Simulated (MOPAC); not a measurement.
**C3H8BCl (SMILES CC(C)BCl): PM7**

Aim: the vertical ionisation energy of C3H8BCl at PM7, from 2 runs. 

Program for the calculation: MOPAC 23.2.5.

11 further runs of the same task are left out: 1 that didn't finish, 10 set aside as unsound or not needed.

## 1. Starting point

The species is C3H8BCl (13 atoms), meant as a singlet with charge 0. As SMILES, `CC(C)BCl`. Geometry: optimised at PM7. This is one conformer, not always the lowest.

Bond lengths: C1–C2 1.526 Å, C2–C3 1.531 Å, C2–B4 1.592 Å, B4–Cl5 1.721 Å, C1–H6 1.096 Å, C1–H7 1.098 Å, C1–H8 1.098 Å, C2–H9 1.115 Å, C3–H10 1.097 Å, C3–H11 1.098 Å, C3–H12 1.099 Å, B4–H13 1.183 Å. Some angles: C1–C2–C3 111.4°, C1–C2–B4 110.8°, C3–C2–B4 105.8°, C2–B4–Cl5 121.7°, C1–C2–H9 109.0°, C3–C2–H9 109.2°, B4–C2–H9 110.6°, C2–C1–H6 112.3°, C2–C1–H7 112.6°, C2–C1–H8 110.8°.

## 2. Vibrational wavenumbers at PM7

mol.mop

```
pm7 force thermo(298,398,100) threads=1 aux(precision=6)
C3H8BCl, PM7

C     -1.299532 +1    -0.463367 +1     0.527522 +1
C      0.063684 +1     0.220122 +1     0.485522 +1
C      1.087626 +1    -0.624171 +1    -0.276854 +1
B     -0.021284 +1     1.605527 +1    -0.293372 +1
Cl    -0.884885 +1     1.759764 +1    -1.774480 +1
H     -2.064256 +1     0.162547 +1     1.002452 +1
H     -1.666762 +1    -0.732956 +1    -0.471347 +1
H     -1.250215 +1    -1.397221 +1     1.103556 +1
H      0.422486 +1     0.379021 +1     1.529242 +1
H      2.074900 +1    -0.149252 +1    -0.325105 +1
H      0.768701 +1    -0.848323 +1    -1.303301 +1
H      1.229526 +1    -1.593998 +1     0.220618 +1
H      0.548381 +1     2.537803 +1     0.159447 +1
```

The run is started by

```bash
$ mopac mol.mop
```

mol.out:

```text
MOPAC v23.2.5
PM7 CALCULATION RESULTS
[...]
           Empirical Formula: C3 H8 B Cl  =    13 atoms
      MOLECULAR POINT GROUP   :   C1
[...]
 DIPOLE           X         Y         Z       TOTAL
 POINT-CHG.     0.667    -0.157    -1.658     1.794
 HYBRID        -0.362     0.366     0.034     0.516
 SUM            0.305     0.208    -1.624     1.666
          GRADIENT NORM =   0.07661
[...]
          ZERO POINT ENERGY      62.050 KCAL/MOL
[...]
 FREQUENCY            37.91         C  2 -- C  3         +17.3% (999.0%)      0.0%
[...]
 FREQUENCY           156.63         C  3 -- H 12         +21.5% (296.2%)      2.6%
[...]
 FREQUENCY          2674.79         C  1 -- H  6         +58.0% ( 78.5%)     99.4%
[...]
 FREQUENCY          2698.97         C  2 -- H  9         +74.5% ( 87.1%)    100.0%
[...]
 FREQUENCY          2776.14         C  3 -- H 10         +31.3% ( 53.7%)     95.8%
[...]
 FREQUENCY          2779.20         C  1 -- H  6         +31.3% ( 53.7%)     95.7%
[...]
   TEMP. (K)   PARTITION FUNCTION   H.O.F.    ENTHALPY  HEAT CAPACITY ENTROPY
                                   KCAL/MOL   CAL/MOLE    CAL/K/MOL  CAL/K/MOL
 298.00  VIB.     0.7551D+02                  2736.4929    17.8935    17.7760
         ROT.     0.1542D+06                   888.2803     2.9808    26.7199
         INT.     0.1164D+08                  3624.7732    20.8743    44.4959
         TRA.     0.8304D+27                  1480.4672     4.9680    39.4136
         TOT.                      -47.727    5105.2404    25.8423    83.9095
 298.00  VIB.     0.7551D+02                  2736.4929    17.8935    17.7760
         ROT.     0.1542D+06                   888.2803     2.9808    26.7199
[...]
           FORCE CONSTANT IN CARTESIAN COORDINATES (Millidynes/A)
    ATOM   CHEMICAL       X               Y               Z
   NUMBER   SYMBOL  FORCE CONSTANT  FORCE CONSTANT  FORCE CONSTANT
      1       C        6.798593        6.368133        6.253970
      2       C        6.920265        6.359382        6.399748
      3       C        6.449996        6.561380        6.132694
      4       B        3.796718        2.951807        5.169766
      5      Cl        0.698034        0.286589        3.032994
      6       H        1.320192        3.535480        0.586046
      7       H        1.346050        1.595898        2.528102
      8       H        1.254202        1.103502        3.062441
      9       H        1.210992        1.578620        2.858376
     10       H        4.087581        0.772892        0.567376
[...]
 * JOB ENDED NORMALLY *
[...]
```

Wall time 0.63 s (1 thread of AMD EPYC 7R43 (Zen 3), shared host).

## 3. The doublet cation: a single-point energy at PM7

c3h8bcl.mop

```
PM7 DOUBLET 1SCF DISP CHARGE=1 AUX(PRECISION=9) THREADS=1
energy of C3H8BCl

C     -1.299532 1    -0.463367 1     0.527522 1
C      0.063684 1     0.220122 1     0.485522 1
C      1.087626 1    -0.624171 1    -0.276854 1
B     -0.021284 1     1.605527 1    -0.293372 1
Cl    -0.884885 1     1.759764 1    -1.774480 1
H     -2.064256 1     0.162547 1     1.002452 1
H     -1.666762 1    -0.732956 1    -0.471347 1
H     -1.250215 1    -1.397221 1     1.103556 1
H      0.422486 1     0.379021 1     1.529242 1
H      2.074900 1    -0.149252 1    -0.325105 1
H      0.768701 1    -0.848323 1    -1.303301 1
H      1.229526 1    -1.593998 1     0.220618 1
H      0.548381 1     2.537803 1     0.159447 1
```

The run is started by

```bash
$ mopac c3h8bcl.mop
```

c3h8bcl.out, cut to the lines that bear on the results:

```text
MOPAC v23.2.5
PM7 CALCULATION RESULTS
[...]
           Empirical Formula: C3 H8 B Cl  =    13 atoms
      MOLECULAR POINT GROUP   :   C1
[...]
     SCF FIELD WAS ACHIEVED
[...]
                              SUM =        184.17291 KCAL/MOL = FINAL HEAT OF FORMATION
          TOTAL ENERGY            =       -791.14219 EV
          ELECTRONIC ENERGY       =      -2926.28764 EV
          CORE-CORE REPULSION     =       2135.14545 EV
          COSMO AREA              =        130.61 SQUARE ANGSTROMS
          COSMO VOLUME            =        123.18 CUBIC ANGSTROMS
          IONIZATION POTENTIAL    =         16.061853 EV
          ALPHA SOMO LUMO (EV)    =        -16.062 -6.329
          BETA  SOMO LUMO (EV)    =        -16.088 -9.784
          NO. OF ALPHA ELECTRONS  =         15
          NO. OF BETA  ELECTRONS  =         14
          MOLECULAR WEIGHT        =         90.3592         POINT GROUP:  C1
[...]
                             CARTESIAN COORDINATES
   1    C       -1.299532000    -0.463367000     0.527522000
[...]
              NET ATOMIC CHARGES AND DIPOLE CONTRIBUTIONS
  ATOM NO.   TYPE          CHARGE      No. of ELECS.   s-Pop       p-Pop       d-Pop
    1          C          -0.450029        4.4500     1.06289     3.38714
    2          C          -0.132781        4.1328     1.11149     3.02129
    3          C          -0.446744        4.4467     1.06223     3.38451
    4          B           0.433266        2.5667     0.81928     1.74745
    5         Cl           0.103476        6.8965     1.98876     4.90403     0.00374
    6          H           0.184471        0.8155     0.81553
    7          H           0.181262        0.8187     0.81874
    8          H           0.221958        0.7780     0.77804
    9          H           0.200832        0.7992     0.79917
   10          H           0.184966        0.8150     0.81503
   11          H           0.182137        0.8179     0.81786
   12          H           0.225528        0.7745     0.77447
[...]
 DIPOLE           X         Y         Z       TOTAL
 POINT-CHG.     1.658    -0.039     2.617     3.098
 HYBRID        -0.248    -0.502    -0.148     0.579
 SUM            1.411    -0.541     2.469     2.895
[...]
                    (S**2)  =    0.756600
[...]
 * JOB ENDED NORMALLY *
[...]
```

Wall time 0.08 s (1 thread of AMD EPYC 7R43 (Zen 3), shared host).

## 4. Outcome

Level: PM7.

```
                                          quantity           value
                     run 2, PM7: heat of formation  -47.7 kcal/mol
            run 2, PM7: lowest harmonic wavenumber         38 cm⁻¹
           run 2, PM7: highest harmonic wavenumber       2779 cm⁻¹
                     run 2, PM7: zero-point energy    259.6 kJ/mol
                      doublet cation: total energy    -29.07394 Eh
        doublet cation: HOMO energy (over α and β)       -16.06 eV
        doublet cation: LUMO energy (over α and β)        -9.78 eV
                 doublet cation: dispersion energy    -3.05 kJ/mol
                 doublet cation: heat of formation  184.2 kcal/mol
                              doublet cation: ⟨S²⟩           0.757
vertical ionisation energy (to the doublet cation)       10.056 eV
```

What this shows: Removing an electron at fixed nuclei costs 10.06 eV (232 kcal/mol). All 33 modes (run 2, PM7) are real, so the shape is a minimum at this level.
